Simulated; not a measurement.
# ClH3InNO: the cost of one run

Computed with an electronic-structure code through its Python package. Level of theory: r2SCAN/def2-SVP.

### 1 The structure

Bond lengths: N1–In2 2.048 Å, In2–O3 1.950 Å, In2–Cl4 2.297 Å, N1–H5 1.016 Å, N1–H6 1.017 Å, O3–H7 0.957 Å. Angles: N1–In2–O3 116.5°, N1–In2–Cl4 128.5°, O3–In2–Cl4 114.6°, In2–N1–H5 107.0°, In2–N1–H6 111.2°, H5–N1–H6 107.5°, In2–O3–H7 113.5°.

The script holds or builds the structure itself.

### 2 The code

File clh3inno_scan.py:

```python
"""Stretching a bond of ClH3InNO, the rest held rigid."""

import warnings

import dft as az
import numpy as np

GEOMETRY = """
N     0.16150    1.45317    0.84327
In   -0.07219   -0.45180    0.12773
O    -0.60424   -0.62054   -1.74057
Cl   -0.00227   -2.43393    1.28540
H     0.32700    2.05425    0.04064
H     0.97490    1.52094    1.44931
H    -0.78471   -1.52208   -2.00579
"""


def main() -> None:
    warnings.simplefilter("ignore", az.DeckWarning)

    mol = az.Crystal.molecule()
    for line in GEOMETRY.strip().splitlines():
        symbol, *xyz = line.split()
        mol = mol.atom(symbol, [float(v) for v in xyz])

    symbols = [site.symbol for site in mol.cartesian_sites]
    start = np.array([site.position_ang for site in mol.cartesian_sites])
    axis = (start[6] - start[2]) / np.linalg.norm(start[6] - start[2])
    moving = [6]
    lengths, energies = [0.842, 0.88, 0.919, 0.957, 0.995, 1.033, 1.072, 1.129], []
    for length in lengths:
        xyz = start.copy()
        xyz[moving] += (length - np.linalg.norm(start[6] - start[2])) * axis
        point = az.Crystal.molecule()
        for symbol, place in zip(symbols, xyz):
            point = point.atom(symbol, place.tolist())
        calculation = point.calculation().basis(gaussian="def2-SVP").functional("r2SCAN")
        rep = calculation.run(threads=1, pin="off").report
        energies.append(rep["free_energy_ev"])
        print(f"r = {length:6.3f} A  E = {energies[-1]:.5f} eV  <S^2> = {abs(rep['mean_field']['state']['spin_squared']):.3f}")

    # quartic fit about the minimum
    fit = np.polynomial.Polynomial.fit(lengths, np.array(energies) - min(energies), 4).convert()
    roots = [r.real for r in fit.deriv().roots() if abs(r.imag) < 1e-9 and fit.deriv(2)(r.real) > 0]
    r_e = min(roots, key=lambda r: abs(r - lengths[int(np.argmin(energies))]))
    print(f"minimum of the fit at {r_e:.4f} A, force constant {fit.deriv(2)(r_e):.2f} eV/A^2")


if __name__ == "__main__":
    main()
```

### 3 The calls as engine input

The engine receives this input (first run):

```yaml
crystal:
  periodic: [false, false, false]
  atoms:
    - { symbol: "N", position_ang: [0.1615, 1.45317, 0.84327] }
    - { symbol: In, position_ang: [-0.07219, -0.4518, 0.12773] }
    - { symbol: O, position_ang: [-0.60424, -0.62054, -1.74057] }
    - { symbol: Cl, position_ang: [-0.00227, -2.43393, 1.2854] }
    - { symbol: H, position_ang: [0.327, 2.05425, 0.04064] }
    - { symbol: H, position_ang: [0.9749, 1.52094, 1.44931] }
    - { symbol: H, position_ang: [-0.7630376076370091, -1.413815309963258, -1.9739400975092125] }
basis:
  gaussian:
    orbitals: def2-SVP
hamiltonian:
  xc: r2scan
```

### 4 The run

On the command line:

```console
$ python clh3inno_scan.py
```

**Question.** How long does this script take on 1 thread of Arm Neoverse V1, shared host, and how much memory does it need?

About 45 s, with a peak of 0.21 GiB.
